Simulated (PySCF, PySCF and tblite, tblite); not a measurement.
# C₆H₂F₂O: telling isomers apart by computed NMR, part 4 of 4

PySCF and tblite. Atoms count from 0.

## 19. Shieldings, isomer A, conformer 1: HSE06/pcSseg-1 in cyclohexane

The job: settings as JSON, then the geometry in Å.

```
{"job": {"xc": "HSE06", "basis": "pcSseg-1", "solvent": "cyclohexane", "kind": "nmr", "pop": false}, "charge": 0, "multiplicity": 1}
C     -1.915717     1.737595    -0.384735
C     -1.246902     0.746239    -0.283624
C     -0.410745    -0.431399    -0.179871
F     -1.106130    -1.551786    -0.544924
C      0.375332    -0.625934     1.108952
C      1.564238    -0.556130     0.492935
F      2.796923    -0.593107     0.944951
C      1.008810    -0.359724    -0.863446
O      1.403917    -0.202048    -1.970410
H     -2.513008     2.606130    -0.471787
H      0.048706    -0.767166     2.125996
```

Output:

```text
coarse grid: 11016 points
cycle   1  E = -503.7940636190  dE =  1.796e+00  |g| = 1.000e+00  |ddm| = 3.530e+00
cycle   2  E = -503.0364867807  dE =  7.576e-01  |g| = 2.218e+00  |ddm| = 2.975e+00
cycle   3  E = -503.9650862237  dE = -9.286e-01  |g| = 2.616e-01  |ddm| = 2.262e+00
cycle   4  E = -503.9760574099  dE = -1.097e-02  |g| = 1.409e-01  |ddm| = 3.243e-01
cycle   5  E = -503.9797688370  dE = -3.711e-03  |g| = 5.496e-02  |ddm| = 1.506e-01
cycle   6  E = -503.9804326155  dE = -6.638e-04  |g| = 1.725e-02  |ddm| = 4.945e-02
cycle   7  E = -503.9804952007  dE = -6.259e-05  |g| = 4.688e-03  |ddm| = 1.594e-02
cycle   8  E = -503.9804997798  dE = -4.579e-06  |g| = 1.484e-03  |ddm| = 4.746e-03
final grid: 112408 points
cycle   9  E = -504.0627688466  dE = -3.271e-05  |g| = 1.193e-02  |ddm| = 6.049e-02
cycle  10  E = -504.0627159454  dE =  5.290e-05  |g| = 2.131e-02  |ddm| = 2.861e-02
cycle  11  E = -504.0627868932  dE = -7.095e-05  |g| = 3.159e-03  |ddm| = 1.859e-02
cycle  12  E = -504.0627889767  dE = -2.083e-06  |g| = 3.073e-04  |ddm| = 2.642e-03
cycle  13  E = -504.0627890048  dE = -2.817e-08  |g| = 2.180e-04  |ddm| = 4.095e-04
cycle  14  E = -504.0627890154  dE = -1.053e-08  |g| = 5.282e-05  |ddm| = 1.894e-04
cycle  15  E = -504.0627890160  dE = -5.855e-10  |g| = 1.307e-05  |ddm| = 4.901e-05
converged SCF energy = -504.0627890160

GIAO shielding tensors (ppm)
atom      isotropic    diamagn.    paramagn.     s11        s22        s33       span
  0 C       93.632     256.244    -162.612     28.541     32.236    220.120    191.579
  1 C      105.847     264.986    -159.139      7.659     11.461    298.420    290.760
  2 C       89.648     233.583    -143.935     63.955     81.755    123.235     59.280
  3 F      347.075     471.175    -124.100    291.956    365.556    383.712     91.756
  4 C       27.603     256.648    -229.045    -78.411     21.105    140.114    218.525
  5 C       13.128     255.129    -242.002    -73.573     41.629     71.327    144.899
  6 F      260.678     469.619    -208.941    151.510    254.738    375.785    224.274
  7 C        1.235     251.314    -250.079    -88.046     29.301     62.449    150.495
  8 O     -222.665     396.854    -619.519   -702.253   -294.365    328.624   1030.878
  9 H       28.633      33.039      -4.406     24.226     24.533     37.139     12.913
 10 H       23.460      29.457      -5.997     19.963     24.304     26.114      6.151
```

Run time: 70 s. Hardware: 1 thread of Intel Xeon at 2.50GHz, shared host; peak memory 0.96 GiB.

In short: HOMO -7.51 eV, LUMO -2.60 eV; dipole 3.80 D.

## 20. The ensemble, isomer A: properties at HSE06/pcSseg-1 in cyclohexane

The job: settings as JSON, then the geometry in Å.

```
{"job": {"study": "conf", "smiles": "C#C[C@]1(F)C=C(F)C1=O", "search": {"seed": 5370, "n_embed": 60, "ff_keep": 14, "window": 2.5, "nmax": 4, "temps": [250, 298.15, 350], "t_ref": 298.15, "order": 0.0005}, "level": {"nmr": {"xc": "HSE06", "basis": "pcSseg-1", "solvent": "cyclohexane"}, "alter": {"geometry": "GFN1-xTB"}, "change": "HSE06/pcSseg-1; solvent cyclohexane; GFN1-xTB geometries"}, "kind": "conf"}, "charge": 0, "multiplicity": 1}
C     -1.915717     1.737595    -0.384735
C     -1.246902     0.746239    -0.283624
C     -0.410745    -0.431399    -0.179871
F     -1.106130    -1.551786    -0.544924
C      0.375332    -0.625934     1.108952
C      1.564238    -0.556130     0.492935
F      2.796923    -0.593107     0.944951
C      1.008810    -0.359724    -0.863446
O      1.403917    -0.202048    -1.970410
H     -2.513008     2.606130    -0.471787
H      0.048706    -0.767166     2.125996
```

Output:

```text
conformer  sym    E(xTB)   E(DFT)   G(298.15 K)  weight  dipole/D
    1     C1      0.000    0.000    0.000   1.0000    3.799

mean shielding (ppm) by class
class atoms           250 K   298.15 K      350 K
  0 C  0             93.632     93.632     93.632
  1 C  1            105.847    105.847    105.847
  2 C  2             89.648     89.648     89.648
  3 F  3            347.075    347.075    347.075
  4 C  4             27.603     27.603     27.603
  5 C  5             13.128     13.128     13.128
  6 F  6            260.678    260.678    260.678
  7 C  7              1.235      1.235      1.235
  8 O  8           -222.665   -222.665   -222.665
  9 H  9             28.633     28.633     28.633
 10 H  10             23.46      23.46      23.46
```

Run time: 70 s. Hardware: 1 thread of Intel Xeon at 2.50GHz, shared host. This counts the runs that the step sums up.

Against the first level, at 298 K (shieldings, ppm; largest changes first):

```csv
atoms,PBE0/pcSseg-1 in cyclohexane,HSE06/pcSseg-1 in cyclohexane,change
F3,344.5,347.1,+2.6
C4,28.9,27.6,-1.3
O8,-221.4,-222.7,-1.3
C5,14.3,13.1,-1.2
C7,2.3,1.2,-1.0
C1,106.7,105.8,-0.9
C0,94.2,93.6,-0.6
F6,261.2,260.7,-0.5
C2,90.1,89.6,-0.5
H9,28.84,28.63,-0.21
```

Weights: from PBE0/pcSseg-1 in cyclohexane energies 1: 100 %; from HSE06/pcSseg-1 in cyclohexane energies 1: 100 % (with a dispersion term where the level has one and the same thermal terms, so they don't follow from the SCF energies alone). Times: 58 s and 70 s.

## 21. Shieldings, isomer A, conformer 1: SCAN/pcSseg-1

The job: settings as JSON, then the geometry in Å.

```
{"job": {"xc": "SCAN", "basis": "pcSseg-1", "solvent": "cyclohexane", "kind": "nmr", "pop": false}, "charge": 0, "multiplicity": 1}
C     -1.900111     1.734666    -0.379135
C     -1.225200     0.751072    -0.274858
C     -0.419951    -0.440966    -0.180472
F     -1.134983    -1.557529    -0.559483
C      0.369559    -0.632259     1.107440
C      1.559414    -0.527500     0.497863
F      2.800818    -0.537593     0.951488
C      1.003780    -0.356303    -0.862853
O      1.395470    -0.234147    -1.975956
H     -2.485684     2.601315    -0.464869
H      0.042312    -0.798085     2.114873
```

Output:

```text
NotImplementedError: meta-GGA GIAO
```

Wall time 46 s (1 thread of Intel Xeon at 2.50GHz, shared host); peak memory 0.72 GiB.

Why it failed: This response code has no terms for the kinetic-energy density, so it refuses meta-GGA functionals here. Cure: take a GGA or a hybrid, or another code.

## 22. The ensemble, isomer A: properties at SCAN/pcSseg-1 in cyclohexane (faulty)

The job: settings as JSON, then the geometry in Å.

```
{"job": {"study": "conf", "smiles": "C#C[C@]1(F)C=C(F)C1=O", "search": {"seed": 5370, "n_embed": 60, "ff_keep": 14, "window": 2.5, "nmax": 4, "temps": [250, 298.15, 350], "t_ref": 298.15, "order": 0.0005}, "level": {"nmr": {"xc": "SCAN", "basis": "pcSseg-1", "solvent": "cyclohexane"}, "change": "functional unknown or not served for shieldings"}, "kind": "conf"}, "charge": 0, "multiplicity": 1}
C     -1.900111     1.734666    -0.379135
C     -1.225200     0.751072    -0.274858
C     -0.419951    -0.440966    -0.180472
F     -1.134983    -1.557529    -0.559483
C      0.369559    -0.632259     1.107440
C      1.559414    -0.527500     0.497863
F      2.800818    -0.537593     0.951488
C      1.003780    -0.356303    -0.862853
O      1.395470    -0.234147    -1.975956
H     -2.485684     2.601315    -0.464869
H      0.042312    -0.798085     2.114873
```

Output:

```text
no average
```

It took 46 s on 1 thread of Intel Xeon at 2.50GHz, shared host. This counts the runs that the step sums up.

No conformer has a converged result at this level, so there is no average. The input was wrong on purpose: functional unknown or not served for shieldings.

## 23. Assigning the signals

The job: settings as JSON, then the geometry in Å.

```
{"job": {"study": "set", "relation": "constitutional isomers", "members": [{"smiles": "[CH:1]#[C:2][C@:3]1([F:4])[CH:5]=[C:6]([F:7])[C:8]1=[O:9]"}, {"smiles": "[O:1]=[CH:2][C:3]#[C:4][C:5]#[C:6][CH:7]([F:8])[F:9]"}, {"smiles": "[CH:1]#[C:2][C:3](=[C:4]=[O:5])/[C:6]([F:7])=[CH:8]\\[F:9]"}, {"smiles": "[CH:1]#[C:2][C:3]#[C:4][C:5](=[O:6])[CH:7]([F:8])[F:9]"}, {"smiles": "[CH:1]#[C:2][C:3]#[C:4][C:5]([F:6])([F:7])[CH:8]=[O:9]"}], "charge": 0, "search": {"seed": 5370, "n_embed": 60, "ff_keep": 14, "window": 2.5, "nmax": 4, "temps": [250, 298.15, 350], "t_ref": 298.15, "order": 0.0005}, "level": {"nmr": {"xc": "PBE0", "basis": "pcSseg-1", "solvent": "cyclohexane"}}, "dp4": {"C": [1.5, 10], "H": [0.2, 10]}, "second_levels": [{"nmr": {"xc": "HSE06", "basis": "pcSseg-1", "solvent": "cyclohexane"}, "wide": true, "alter": {"geometry": "GFN1-xTB"}, "change": "HSE06/pcSseg-1; solvent cyclohexane; GFN1-xTB geometries"}, {"nmr": {"xc": "SCAN", "basis": "pcSseg-1", "solvent": "cyclohexane"}, "bad": "functional unknown or not served for shieldings", "change": "functional unknown or not served for shieldings"}], "kind": "set"}, "charge": 0, "multiplicity": 1}
C     -1.900111     1.734666    -0.379135
C     -1.225200     0.751072    -0.274858
C     -0.419951    -0.440966    -0.180472
F     -1.134983    -1.557529    -0.559483
C      0.369559    -0.632259     1.107440
C      1.559414    -0.527500     0.497863
F      2.800818    -0.537593     0.951488
C      1.003780    -0.356303    -0.862853
O      1.395470    -0.234147    -1.975956
H     -2.485684     2.601315    -0.464869
H      0.042312    -0.798085     2.114873
```

Output:

```text
isomer  G rel   conformers  SMILES
A     0.269      1   C#C[C@]1(F)C=C(F)C1=O
B     5.767      1   O=CC#CC#CC(F)F
C     0.000      2   C#CC(=C=O)/C(F)=C\F
D     4.218      1   C#CC#CC(=O)C(F)F
E     9.856      2   C#CC#CC(F)(F)C=O

signals of isomer A at the second level: probabilities [1.0, 0.0, 0.0, 0.0, 0.0]
```

The 5 candidates (constitutional isomers), with energies and dipoles from their ensembles above, at 298 K; shieldings at PBE0/pcSseg-1 in cyclohexane:

```csv
isomer,SMILES,conformers,ΔE,ΔG,μ rms (D)
A,C#C[C@]1(F)C=C(F)C1=O,1,0.00,0.27,3.81
B,O=CC#CC#CC(F)F,1,7.97,5.77,1.12
C,C#CC(=C=O)/C(F)=C\F,2,1.21,0.00,0.63
D,C#CC#CC(=O)C(F)F,1,5.88,4.22,2.73
E,C#CC#CC(F)(F)C=O,2,12.60,9.86,2.07
```

Energies in kcal/mol.

The signals of isomer A, computed at a second level (HSE06/pcSseg-1 in cyclohexane on GFN1-xTB geometries), stand in for a spectrum. The test takes 6 C values, 2 H values (hydrogens on carbon alone). Each candidate's shieldings are matched to them as sorted lists by a straight-line fit, or by a shift alone where signals are few or close (slope 1; a small slope inflates the errors), and the errors are weighed by Student-t tails (C: width 1.5 ppm, H: width 0.2 ppm).

```csv
candidate,C slope,C mean error,C largest,H slope,H mean error,H largest,P(C),P(H),P(all)
A,0.99,0.2,0.3,1.00,0.07,0.07,100.0,99.6,100.0
B,0.64,29.0,68.5,1.00,1.22,1.22,0.0,0.0,0.0
C,1.33,13.0,23.0,1.00,0.46,0.46,0.0,0.4,0.0
D,0.75,23.8,49.5,1.00,0.94,0.94,0.0,0.0,0.0
E,0.81,24.9,58.1,1.00,1.11,1.11,0.0,0.0,0.0
```

Errors in ppm, probabilities in per cent.

## 24. Outcome

This closing draws on all 4 parts.

| quantity | value |
| --- | --- |
| conformers, isomer A | 1; the first in weight is no. 1 (C1), 100 % at 298 K |
| root-mean-square dipole, isomer A | 3.81 D |
| averaged $^{13}$C shifts, isomer A (PBE0/pcSseg-1 in cyclohexane) | 185.0, 173.0, 158.4, 97.2, 93.1, 80.6 ppm |
| averaged $^{1}$H shifts, isomer A (PBE0/pcSseg-1 in cyclohexane) | 8.17, 2.86 ppm |
| averaged $^{19}$F shifts, isomer A (PBE0/pcSseg-1 in cyclohexane) | -88.8, -172.1 ppm |
| conformers, isomer B | 1; the first in weight is no. 1 (Cs), 100 % at 298 K |
| root-mean-square dipole, isomer B | 1.12 D |
| averaged $^{13}$C shifts, isomer B (PBE0/pcSseg-1 in cyclohexane) | 183.2, 110.4, 87.5, 86.3, 80.6, 79.1 ppm |
| averaged $^{1}$H shifts, isomer B (PBE0/pcSseg-1 in cyclohexane) | 9.58, 6.85 ppm |
| averaged $^{19}$F shifts, isomer B (PBE0/pcSseg-1 in cyclohexane) | -126.2 ppm |
| conformers, isomer C | 2; the first in weight is no. 2 (Cs), 69 % at 298 K |
| root-mean-square dipole, isomer C | 0.63 D |
| averaged $^{13}$C shifts, isomer C (PBE0/pcSseg-1 in cyclohexane) | 213.1, 151.3, 150.6, 104.5, 67.5, 31.7 ppm |
| averaged $^{1}$H shifts, isomer C (PBE0/pcSseg-1 in cyclohexane) | 7.78, 3.52 ppm |
| averaged $^{19}$F shifts, isomer C (PBE0/pcSseg-1 in cyclohexane) | -175.4, -179.4 ppm |
| conformers, isomer D | 1; the first in weight is no. 1 (Cs), 100 % at 298 K |
| root-mean-square dipole, isomer D | 2.73 D |
| averaged $^{13}$C shifts, isomer D (PBE0/pcSseg-1 in cyclohexane) | 183.8, 119.4, 96.6, 94.1, 71.9, 70.4 ppm |
| averaged $^{1}$H shifts, isomer D (PBE0/pcSseg-1 in cyclohexane) | 6.00, 2.72 ppm |
| averaged $^{19}$F shifts, isomer D (PBE0/pcSseg-1 in cyclohexane) | -135.1 ppm |
| conformers, isomer E | 2; the first in weight is no. 2 (Cs), 78 % at 298 K |
| root-mean-square dipole, isomer E | 2.07 D |
| averaged $^{13}$C shifts, isomer E (PBE0/pcSseg-1 in cyclohexane) | 193.8, 113.6, 88.2, 84.0, 71.7, 66.0 ppm |
| averaged $^{1}$H shifts, isomer E (PBE0/pcSseg-1 in cyclohexane) | 9.45, 2.04 ppm |
| averaged $^{19}$F shifts, isomer E (PBE0/pcSseg-1 in cyclohexane) | -109.3 ppm |
| lowest in free energy | A, C, within 0.5 kcal/mol of one another |
| signals of A (HSE06/pcSseg-1 in cyclohexane on GFN1-xTB geometries) | best fit A, 100 % |
| stages that failed or stayed incomplete | 2 |

**Reading.** The search found one conformer for isomer A in the window, so the averages are its own values. The search found one conformer for isomer B in the window, so the averages are its own values. At 298 K conformer 2 holds 69 % of the ensemble for isomer C (72 % at 250 K, 66 % at 350 K). xTB puts no. 1 lowest, DFT no. 2. Among conformers of isomer C over 5 %, C2 differs by 3.4 ppm, while the average moves by 0.2 ppm from 250 to 350 K. The search found one conformer for isomer D in the window, so the averages are its own values. At 298 K conformer 2 holds 78 % of the ensemble for isomer E (84 % at 250 K, 73 % at 350 K). xTB puts no. 1 lowest, DFT no. 2. Among conformers of isomer E over 5 %, C7 differs by 2.3 ppm, while the average moves by 0.3 ppm from 250 to 350 K. Between PBE0/pcSseg-1 in cyclohexane and HSE06/pcSseg-1 in cyclohexane, F3 of isomer A changes most, by 2.6 ppm of raw shielding (the geometries differ too). The test names the right isomer, A, with 100 %. The stand-in spectrum is computed, so it shares conformers and some errors with the candidates; a measured one would test harder. A part of the study did not end soundly; only values from sound steps are given.
